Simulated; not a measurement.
# BFH2O2: a reaction over two bond lengths, part 2 of 3

Aim: map the energy of BFH2O2 over two coordinates, and find its wells, ridges and stiffness.

RKS PBE-D4/def2-SVP. The steps go on from the part before.

### 3 The run at (0.873 Å, 1.329 Å)

Input file input.yaml:

```yaml
crystal:
  periodic: [false, false, false]
  atoms:
    - { symbol: B, position_ang: [0.538535, 0.521509, -0.09698] }
    - { symbol: O, position_ang: [-0.732187, -0.417649, 0.424032] }
    - { symbol: O, position_ang: [1.267961, -0.521311, -0.073093] }
    - { symbol: H, position_ang: [0.022997, -0.829557, 0.275176] }
    - { symbol: F, position_ang: [0.365271, 1.808508, -0.319107] }
    - { symbol: H, position_ang: [-1.462579, -0.561499, -0.210027] }
basis:
  gaussian: { orbitals: def2-SVP }
hamiltonian:
  xc: pbe
  dispersion: d4
output:
  forces: true
relax:
  f_tol: 0.02
  max_steps: 50
  escape_saddle: false
  constraints: [{ distance: [1, 3] }, { distance: [2, 3] }]
scf:
  lower_state_search: "off"
```

On the command line:

```sh
dft run input.yaml --threads 1 --pin off --max-ram 2560MiB --backend cpu --events-out ev --progress --plain --runs-dir out
```

The program printed:

```text
Warning: RAYON_NUM_THREADS=1 ignored (pool sized by the plan → 1); use --threads N
The last accepted step is kept in <dir> (removed where the run ends without a failure and the disk answers)
Engine: dft, aarch64-unknown-linux-gnu
Functional definition: PBE
  parameter kappa = 0.804
  parameter beta = 0.06672455060314922
  exchange = pbe_x(kappa = kappa, mu = beta*pi^2/3)
  correlation = pbe_c(beta = beta)
these checks for a lower state are left out or cut short: stability, starts, cluster_reference, orbital_swaps, neighbouring_geometries, increment
704 factors; their error is unknown
mean field evaluation 1: about -7497.7277 eV, gradient 7.3e1 eV
mean field evaluation 2: about -7435.8603 eV, gradient 1.7e2 eV
mean field evaluation 4: about -7506.7580 eV, gradient 1.2e1 eV
mean field evaluation 8: about -7506.9862 eV, gradient 2.2e-1 eV
mean field evaluation 16: about -7506.9603 eV, gradient 4.1e-5 eV
mean field -7506.96030938 eV, -275.8757029691 hartree, gradient 6.6e-6 eV, S^2 0.000000; 0 other end points of the search recorded, 0 dependent functions left out
the calculation of the forces begins
reference -7506.96033501 eV, -275.8757039110 hartree; 16, 16 occupied and 50, 50 virtual orbitals, 704 factors
relax step   1: F+E_penalty+E_count = -7507.02641142 eV  Δ(F+E_penalty+E_count) = +0.000e0 eV  max|allowed force component| = 5.598e-1 eV/Å  Δτ_max = 0.0000 Å  (16 SCF iters, accepted)
  distance O 1 - H 3 held at 0.873000 Å   reaction = -1.3025e1 eV/Å
  distance O 2 - H 3 held at 1.329000 Å   reaction = -4.4260e0 eV/Å
these checks for a lower state are left out or cut short: stability, starts, cluster_reference, orbital_swaps, neighbouring_geometries, increment
704 factors; their error is unknown
mean field -7506.96851360 eV, -275.8760044689 hartree, gradient 2.1e-6 eV, S^2 0.000000; 0 other end points of the search recorded, 0 dependent functions left out
the calculation of the forces begins
reference -7506.96853926 eV, -275.8760054116 hartree; 16, 16 occupied and 50, 50 virtual orbitals, 704 factors
relax step   2: F+E_penalty+E_count = -7507.03462717 eV  Δ(F+E_penalty+E_count) = -8.216e-3 eV  max|allowed force component| = 4.207e-1 eV/Å  Δτ_max = 0.0197 Å  (19 SCF iters, accepted)
  distance O 1 - H 3 held at 0.873000 Å   reaction = -1.2925e1 eV/Å
  distance O 2 - H 3 held at 1.329000 Å   reaction = -4.4732e0 eV/Å
these checks for a lower state are left out or cut short: stability, starts, cluster_reference, orbital_swaps, neighbouring_geometries, increment
704 factors; their error is unknown
mean field evaluation 32: about -7506.9785 eV, gradient 1.2e-6 eV
mean field -7506.97853755 eV, -275.8763728423 hartree, gradient 1.2e-6 eV, S^2 0.000000; 0 other end points of the search recorded, 0 dependent functions left out
the calculation of the forces begins
reference -7506.97856329 eV, -275.8763737882 hartree; 16, 16 occupied and 50, 50 virtual orbitals, 704 factors
relax step   3: F+E_penalty+E_count = -7507.04490365 eV  Δ(F+E_penalty+E_count) = -1.028e-2 eV  max|allowed force component| = 2.481e-1 eV/Å  Δτ_max = 0.0479 Å  (20 SCF iters, accepted)
  distance O 1 - H 3 held at 0.873000 Å   reaction = -1.2672e1 eV/Å
  distance O 2 - H 3 held at 1.329000 Å   reaction = -4.5185e0 eV/Å
these checks for a lower state are left out or cut short: stability, starts, cluster_reference, orbital_swaps, neighbouring_geometries, increment
704 factors; their error is unknown
mean field -7506.98282638 eV, -275.8765304538 hartree, gradient 1.2e-6 eV, S^2 0.000000; 0 other end points of the search recorded, 0 dependent functions left out
the calculation of the forces begins
reference -7506.98285245 eV, -275.8765314117 hartree; 16, 16 occupied and 50, 50 virtual orbitals, 704 factors
relax step   4: F+E_penalty+E_count = -7507.05394683 eV  Δ(F+E_penalty+E_count) = -9.043e-3 eV  max|allowed force component| = 2.375e-1 eV/Å  Δτ_max = 0.0990 Å  (26 SCF iters, accepted)
  distance O 1 - H 3 held at 0.873000 Å   reaction = -1.1908e1 eV/Å
  distance O 2 - H 3 held at 1.329000 Å   reaction = -4.6535e0 eV/Å
these checks for a lower state are left out or cut short: stability, starts, cluster_reference, orbital_swaps, neighbouring_geometries, increment
704 factors; their error is unknown
mean field -7506.97189496 eV, -275.8761287315 hartree, gradient 1.3e-6 eV, S^2 0.000000; 0 other end points of the search recorded, 0 dependent functions left out
the calculation of the forces begins
reference -7506.97192102 eV, -275.8761296891 hartree; 16, 16 occupied and 50, 50 virtual orbitals, 704 factors
relax step   5: F+E_penalty+E_count = -7507.04311594 eV  Δ(F+E_penalty+E_count) = +1.083e-2 eV  max|allowed force component| = 6.308e-1 eV/Å  Δτ_max = 0.0860 Å  (20 SCF iters, rejected (line search))
  distance O 1 - H 3 held at 0.873000 Å   reaction = -1.1718e1 eV/Å
  distance O 2 - H 3 held at 1.329000 Å   reaction = -4.7523e0 eV/Å
these checks for a lower state are left out or cut short: stability, starts, cluster_reference, orbital_swaps, neighbouring_geometries, increment
704 factors; their error is unknown
mean field -7506.99400814 eV, -275.8769413758 hartree, gradient 1.2e-6 eV, S^2 0.000000; 0 other end points of the search recorded, 0 dependent functions left out
the calculation of the forces begins
reference -7506.99403419 eV, -275.8769423332 hartree; 16, 16 occupied and 50, 50 virtual orbitals, 704 factors
relax step   6: F+E_penalty+E_count = -7507.06511909 eV  Δ(F+E_penalty+E_count) = -1.117e-2 eV  max|allowed force component| = 2.204e-1 eV/Å  Δτ_max = 0.0418 Å  (20 SCF iters, accepted)
  distance O 1 - H 3 held at 0.873000 Å   reaction = -1.1796e1 eV/Å
  distance O 2 - H 3 held at 1.329000 Å   reaction = -4.6063e0 eV/Å
these checks for a lower state are left out or cut short: stability, starts, cluster_reference, orbital_swaps, neighbouring_geometries, increment
704 factors; their error is unknown
mean field -7506.99539015 eV, -275.8769921637 hartree, gradient 1.6e-6 eV, S^2 0.000000; 0 other end points of the search recorded, 0 dependent functions left out
the calculation of the forces begins
reference -7506.99541642 eV, -275.8769931292 hartree; 16, 16 occupied and 50, 50 virtual orbitals, 704 factors
relax step   7: F+E_penalty+E_count = -7507.06649708 eV  Δ(F+E_penalty+E_count) = -1.378e-3 eV  max|allowed force component| = 2.722e-1 eV/Å  Δτ_max = 0.0393 Å  (19 SCF iters, accepted)
  distance O 1 - H 3 held at 0.873000 Å   reaction = -1.1506e1 eV/Å
  distance O 2 - H 3 held at 1.329000 Å   reaction = -4.7209e0 eV/Å
these checks for a lower state are left out or cut short: stability, starts, cluster_reference, orbital_swaps, neighbouring_geometries, increment
704 factors; their error is unknown
mean field evaluation 64: about -7507.0205 eV, gradient 3.2e-2 eV
mean field -7506.99733602 eV, -275.8770636732 hartree, gradient 1.1e-6 eV, S^2 0.000000; 0 other end points of the search recorded, 0 dependent functions left out
the calculation of the forces begins
reference -7506.99736250 eV, -275.8770646463 hartree; 16, 16 occupied and 50, 50 virtual orbitals, 704 factors
relax step   8: F+E_penalty+E_count = -7507.06831024 eV  Δ(F+E_penalty+E_count) = -1.813e-3 eV  max|allowed force component| = 1.302e-1 eV/Å  Δτ_max = 0.0282 Å  (21 SCF iters, accepted)
  distance O 1 - H 3 held at 0.873000 Å   reaction = -1.1307e1 eV/Å
  distance O 2 - H 3 held at 1.329000 Å   reaction = -4.6953e0 eV/Å
these checks for a lower state are left out or cut short: stability, starts, cluster_reference, orbital_swaps, neighbouring_geometries, increment
704 factors; their error is unknown
mean field -7507.00101950 eV, -275.8771990386 hartree, gradient 1.9e-6 eV, S^2 0.000000; 0 other end points of the search recorded, 0 dependent functions left out
the calculation of the forces begins
reference -7507.00104682 eV, -275.8772000426 hartree; 16, 16 occupied and 50, 50 virtual orbitals, 704 factors
relax step   9: F+E_penalty+E_count = -7507.07160277 eV  Δ(F+E_penalty+E_count) = -3.293e-3 eV  max|allowed force component| = 5.981e-1 eV/Å  Δτ_max = 0.1315 Å  (26 SCF iters, accepted)
  distance O 1 - H 3 held at 0.873000 Å   reaction = -1.0655e1 eV/Å
  distance O 2 - H 3 held at 1.329000 Å   reaction = -4.6608e0 eV/Å
these checks for a lower state are left out or cut short: stability, starts, cluster_reference, orbital_swaps, neighbouring_geometries, increment
704 factors; their error is unknown
mean field -7507.01516634 eV, -275.8777189255 hartree, gradient 2.5e-6 eV, S^2 0.000000; 0 other end points of the search recorded, 0 dependent functions left out
the calculation of the forces begins
reference -7507.01519379 eV, -275.8777199341 hartree; 16, 16 occupied and 50, 50 virtual orbitals, 704 factors
relax step  10: F+E_penalty+E_count = -7507.08521675 eV  Δ(F+E_penalty+E_count) = -1.361e-2 eV  max|allowed force component| = 7.535e-1 eV/Å  Δτ_max = 0.0600 Å  (19 SCF iters, accepted)
  distance O 1 - H 3 held at 0.873000 Å   reaction = -1.0463e1 eV/Å
  distance O 2 - H 3 held at 1.329000 Å   reaction = -4.5912e0 eV/Å
these checks for a lower state are left out or cut short: stability, starts, cluster_reference, orbital_swaps, neighbouring_geometries, increment
704 factors; their error is unknown
mean field -7507.02194541 eV, -275.8779680517 hartree, gradient 1.3e-6 eV, S^2 0.000000; 0 other end points of the search recorded, 0 dependent functions left out
the calculation of the forces begins
reference -7507.02197296 eV, -275.8779690641 hartree; 16, 16 occupied and 50, 50 virtual orbitals, 704 factors
relax step  11: F+E_penalty+E_count = -7507.09154693 eV  Δ(F+E_penalty+E_count) = -6.330e-3 eV  max|allowed force component| = 7.555e-1 eV/Å  Δτ_max = 0.0372 Å  (19 SCF iters, accepted)
  distance O 1 - H 3 held at 0.873000 Å   reaction = -1.0354e1 eV/Å
  distance O 2 - H 3 held at 1.329000 Å   reaction = -4.5321e0 eV/Å
these checks for a lower state are left out or cut short: stability, starts, cluster_reference, orbital_swaps, neighbouring_geometries, increment
704 factors; their error is unknown
mean field evaluation 96: about -7506.9238 eV, gradient 2.1e-5 eV
mean field -7506.92375317 eV, -275.8743595532 hartree, gradient 2.3e-6 eV, S^2 0.000000; 0 other end points of the search recorded, 0 dependent functions left out
the calculation of the forces begins
reference -7506.92378186 eV, -275.8743606075 hartree; 16, 16 occupied and 50, 50 virtual orbitals, 704 factors
relax step  12: F+E_penalty+E_count = -7506.99016505 eV  Δ(F+E_penalty+E_count) = +1.014e-1 eV  max|allowed force component| = 3.204e0 eV/Å  Δτ_max = 0.1968 Å  (23 SCF iters, rejected (line search))
  distance O 1 - H 3 held at 0.873000 Å   reaction = -1.0437e1 eV/Å
  distance O 2 - H 3 held at 1.329000 Å   reaction = -4.8687e0 eV/Å
these checks for a lower state are left out or cut short: stability, starts, cluster_reference, orbital_swaps, neighbouring_geometries, increment
704 factors; their error is unknown
mean field -7507.04442737 eV, -275.8787942484 hartree, gradient 7.6e-7 eV, S^2 0.000000; 0 other end points of the search recorded, 0 dependent functions left out
the calculation of the forces begins
reference -7507.04445517 eV, -275.8787952699 hartree; 16, 16 occupied and 50, 50 virtual orbitals, 704 factors
relax step  13: F+E_penalty+E_count = -7507.11284482 eV  Δ(F+E_penalty+E_count) = -2.130e-2 eV  max|allowed force component| = 3.294e-1 eV/Å  Δτ_max = 0.0984 Å  (21 SCF iters, accepted)
  distance O 1 - H 3 held at 0.873000 Å   reaction = -1.0131e1 eV/Å
  distance O 2 - H 3 held at 1.329000 Å   reaction = -4.3937e0 eV/Å
these checks for a lower state are left out or cut short: stability, starts, cluster_reference, orbital_swaps, neighbouring_geometries, increment
704 factors; their error is unknown
mean field -7507.05665070 eV, -275.8792434475 hartree, gradient 2.3e-6 eV, S^2 0.000000; 0 other end points of the search recorded, 0 dependent functions left out
the calculation of the forces begins
reference -7507.05667878 eV, -275.8792444795 hartree; 16, 16 occupied and 50, 50 virtual orbitals, 704 factors
relax step  14: F+E_penalty+E_count = -7507.12382728 eV  Δ(F+E_penalty+E_count) = -1.098e-2 eV  max|allowed force component| = 3.104e-1 eV/Å  Δτ_max = 0.1000 Å  (19 SCF iters, accepted)
  distance O 1 - H 3 held at 0.873000 Å   reaction = -9.9546e0 eV/Å
  distance O 2 - H 3 held at 1.329000 Å   reaction = -4.2797e0 eV/Å
these checks for a lower state are left out or cut short: stability, starts, cluster_reference, orbital_swaps, neighbouring_geometries, increment
704 factors; their error is unknown
mean field -7507.06497420 eV, -275.8795493306 hartree, gradient 1.1e-6 eV, S^2 0.000000; 0 other end points of the search recorded, 0 dependent functions left out
the calculation of the forces begins
reference -7507.06500265 eV, -275.8795503761 hartree; 16, 16 occupied and 50, 50 virtual orbitals, 704 factors
relax step  15: F+E_penalty+E_count = -7507.13111824 eV  Δ(F+E_penalty+E_count) = -7.291e-3 eV  max|allowed force component| = 9.818e-2 eV/Å  Δτ_max = 0.1074 Å  (19 SCF iters, accepted)
  distance O 1 - H 3 held at 0.873000 Å   reaction = -9.8147e0 eV/Å
  distance O 2 - H 3 held at 1.329000 Å   reaction = -4.1735e0 eV/Å
these checks for a lower state are left out or cut short: stability, starts, cluster_reference, orbital_swaps, neighbouring_geometries, increment
704 factors; their error is unknown
mean field -7507.06601711 eV, -275.8795876566 hartree, gradient 1.1e-6 eV, S^2 0.000000; 0 other end points of the search recorded, 0 dependent functions left out
the calculation of the forces begins
reference -7507.06604563 eV, -275.8795887049 hartree; 16, 16 occupied and 50, 50 virtual orbitals, 704 factors
relax step  16: F+E_penalty+E_count = -7507.13187538 eV  Δ(F+E_penalty+E_count) = -7.571e-4 eV  max|allowed force component| = 6.703e-2 eV/Å  Δτ_max = 0.0241 Å  (19 SCF iters, accepted)
  distance O 1 - H 3 held at 0.873000 Å   reaction = -9.7836e0 eV/Å
  distance O 2 - H 3 held at 1.329000 Å   reaction = -4.1456e0 eV/Å
these checks for a lower state are left out or cut short: stability, starts, cluster_reference, orbital_swaps, neighbouring_geometries, increment
704 factors; their error is unknown
mean field evaluation 128: about -7507.0816 eV, gradient 1.9e0 eV
mean field -7507.06683899 eV, -275.8796178603 hartree, gradient 1.2e-6 eV, S^2 0.000000; 0 other end points of the search recorded, 0 dependent functions left out
the calculation of the forces begins
reference -7507.06686763 eV, -275.8796189127 hartree; 16, 16 occupied and 50, 50 virtual orbitals, 704 factors
relax step  17: F+E_penalty+E_count = -7507.13238037 eV  Δ(F+E_penalty+E_count) = -5.050e-4 eV  max|allowed force component| = 1.250e-2 eV/Å  Δτ_max = 0.0327 Å  (19 SCF iters, accepted)
  distance O 1 - H 3 held at 0.873000 Å   reaction = -9.7587e0 eV/Å
  distance O 2 - H 3 held at 1.329000 Å   reaction = -4.1281e0 eV/Å
these checks for a lower state are left out or cut short: stability, starts, cluster_reference, orbital_swaps, neighbouring_geometries, increment
704 factors; their error is unknown
mean field -7507.06723764 eV, -275.8796325102 hartree, gradient 1.4e-6 eV, S^2 0.000000; 0 other end points of the search recorded, 0 dependent functions left out
the calculation of the forces begins
reference -7507.06726637 eV, -275.8796335660 hartree; 16, 16 occupied and 50, 50 virtual orbitals, 704 factors
relax step  18: F+E_penalty+E_count = -7507.13250433 eV  Δ(F+E_penalty+E_count) = -1.240e-4 eV  max|allowed force component| = 5.031e-2 eV/Å  Δτ_max = 0.0267 Å  (19 SCF iters, accepted)
  distance O 1 - H 3 held at 0.873000 Å   reaction = -9.7538e0 eV/Å
  distance O 2 - H 3 held at 1.329000 Å   reaction = -4.1295e0 eV/Å
these checks for a lower state are left out or cut short: stability, starts, cluster_reference, orbital_swaps, neighbouring_geometries, increment
704 factors; their error is unknown
mean field -7507.06727302 eV, -275.8796338105 hartree, gradient 1.2e-6 eV, S^2 0.000000; 0 other end points of the search recorded, 0 dependent functions left out
the calculation of the forces begins
reference -7507.06730177 eV, -275.8796348670 hartree; 16, 16 occupied and 50, 50 virtual orbitals, 704 factors
relax step  19: F+E_penalty+E_count = -7507.13249017 eV  Δ(F+E_penalty+E_count) = +1.416e-5 eV  max|allowed force component| = 9.066e-2 eV/Å  Δτ_max = 0.0083 Å  (21 SCF iters, rejected (line search))
  distance O 1 - H 3 held at 0.873000 Å   reaction = -9.7339e0 eV/Å
  distance O 2 - H 3 held at 1.329000 Å   reaction = -4.0988e0 eV/Å
these checks for a lower state are left out or cut short: stability, starts, cluster_reference, orbital_swaps, neighbouring_geometries, increment
704 factors; their error is unknown
mean field -7507.06728986 eV, -275.8796344293 hartree, gradient 1.6e-6 eV, S^2 0.000000; 0 other end points of the search recorded, 0 dependent functions left out
the calculation of the forces begins
reference -7507.06731860 eV, -275.8796354855 hartree; 16, 16 occupied and 50, 50 virtual orbitals, 704 factors
relax step  20: F+E_penalty+E_count = -7507.13253373 eV  Δ(F+E_penalty+E_count) = -2.940e-5 eV  max|allowed force component| = 2.440e-3 eV/Å  Δτ_max = 0.0024 Å  (13 SCF iters, accepted)
  distance O 1 - H 3 held at 0.873000 Å   reaction = -9.7421e0 eV/Å
  distance O 2 - H 3 held at 1.329000 Å   reaction = -4.1142e0 eV/Å
Total energy: -7507.13256247 eV, -275.8820331536 hartree
Atom 0 at     0.973860     0.899243    -0.240625 Å, force     0.001312     0.001062    -0.000921 eV/Å
Atom 1 at    -1.072844    -0.819782     0.579898 Å, force    -9.165157    -1.093657     3.117782 eV/Å
Atom 2 at     0.937757    -0.319825    -0.135552 Å, force     3.681722     1.243559    -1.350115 eV/Å
Atom 3 at    -0.251516    -0.721734     0.300730 Å, force     5.483083    -0.149882    -1.765675 eV/Å
Atom 4 at     0.976871     2.182546    -0.348816 Å, force    -0.000407    -0.000132     0.000401 eV/Å
Atom 5 at    -1.564130    -1.220448    -0.155635 Å, force    -0.000554    -0.000951    -0.001472 eV/Å
Dipole moment:     0.254533     0.391058    -0.415721 e Å
Checks for a lower state left out: stability, starts, cluster_reference, orbital_swaps, neighbouring_geometries, increment
```

It took 22 s on 1 thread of Arm Neoverse V1, shared host; peak memory 0.11 GiB.

Step by step: (the energy doesn't fall at every step)

| step | energy from step 1 (eV) | largest force component (eV/Å) |
| --- | --- | --- |
| 1 | 0.0000 | 0.5598 |
| 2 | -0.0082 | 0.4207 |
| 3 | -0.0185 | 0.2481 |
| 4 | -0.0275 | 0.2375 |
| 5 | -0.0167 | 0.6308 |
| 6 | -0.0387 | 0.2204 |
| 7 | -0.0401 | 0.2722 |
| 8 | -0.0419 | 0.1302 |
| 9 | -0.0452 | 0.5981 |
| 10 | -0.0588 | 0.7535 |
| 11 | -0.0651 | 0.7555 |
| 12 | 0.0362 | 3.2044 |
| 13 | -0.0864 | 0.3294 |
| 14 | -0.0974 | 0.3104 |
| 15 | -0.1047 | 0.0982 |
| 16 | -0.1055 | 0.0670 |
| 17 | -0.1060 | 0.0125 |
| 18 | -0.1061 | 0.0503 |
| 19 | -0.1061 | 0.0907 |
| 20 | -0.1061 | 0.0024 |

Distances of close pairs at the start and the end, largest changes first:

| bond | before (Å) | after (Å) | change (Å) |
| --- | --- | --- | --- |
| B1–O2 | 1.664 | 2.796 | +1.132 |
| B1–O3 | 1.273 | 1.224 | -0.049 |
| B1–F5 | 1.317 | 1.288 | -0.030 |
| O2–H6 | 0.978 | 0.971 | -0.007 |
| O2–H4 | 0.873 | 0.873 | +0.000 |

On the map this point reads 1.27 eV.

### 4 Grid point (2.487 Å, 0.954 Å)

Input file input.yaml:

```yaml
crystal:
  periodic: [false, false, false]
  atoms:
    - { symbol: B, position_ang: [0.154218, 0.275212, -0.059209] }
    - { symbol: O, position_ang: [-1.061051, -0.342525, 0.062154] }
    - { symbol: O, position_ang: [1.31427, -0.414752, 0.109944] }
    - { symbol: H, position_ang: [1.203171, -1.339937, 0.314409] }
    - { symbol: F, position_ang: [0.219828, 1.58478, -0.350024] }
    - { symbol: H, position_ang: [-1.830436, 0.237222, -0.077273] }
basis:
  gaussian: { orbitals: def2-SVP }
hamiltonian:
  xc: pbe
  dispersion: d4
output:
  forces: true
relax:
  f_tol: 0.02
  max_steps: 50
  escape_saddle: false
  constraints: [{ distance: [1, 3] }, { distance: [2, 3] }]
scf:
  lower_state_search: "off"
```

On the command line:

```sh
dft run input.yaml --threads 1 --pin off --max-ram 2560MiB --backend cpu --events-out ev --progress --plain --runs-dir out
```

The program printed (excerpt; [...] marks lines left out):

```text
Warning: RAYON_NUM_THREADS=1 ignored (pool sized by the plan → 1); use --threads N
[...]
[... 1 set-up line as earlier in the session ...]
[...]
704 factors; their error is unknown
[...]
mean field -7510.65660237 eV, -276.0115392313 hartree, gradient 3.1e-6 eV, S^2 0.000000; 0 other end points of the search recorded, 0 dependent functions left out
[...]
reference -7510.65662807 eV, -276.0115401758 hartree; 16, 16 occupied and 50, 50 virtual orbitals, 704 factors
[...]
Atom 2 at     1.320671    -0.405812     0.108149 Å, force     0.116452     0.961824    -0.218571 eV/Å
Atom 3 at     1.203539    -1.330258     0.312589 Å, force    -0.198050    -0.928557     0.203941 eV/Å
Atom 4 at     0.210201     1.572893    -0.347061 Å, force    -0.001703    -0.005022    -0.005072 eV/Å
Atom 5 at    -1.805405     0.263370    -0.082487 Å, force    -0.014417     0.011059    -0.002787 eV/Å
Dipole moment:    -0.306778    -0.240733     0.048851 e Å
Checks for a lower state left out: stability, starts, cluster_reference, orbital_swaps, neighbouring_geometries, increment
```

It took 4.1 s on 1 thread of Arm Neoverse V1, shared host; peak memory 0.11 GiB.

Energy on the map's scale: −2.34 eV.

(Continued in part 3 of 3.)
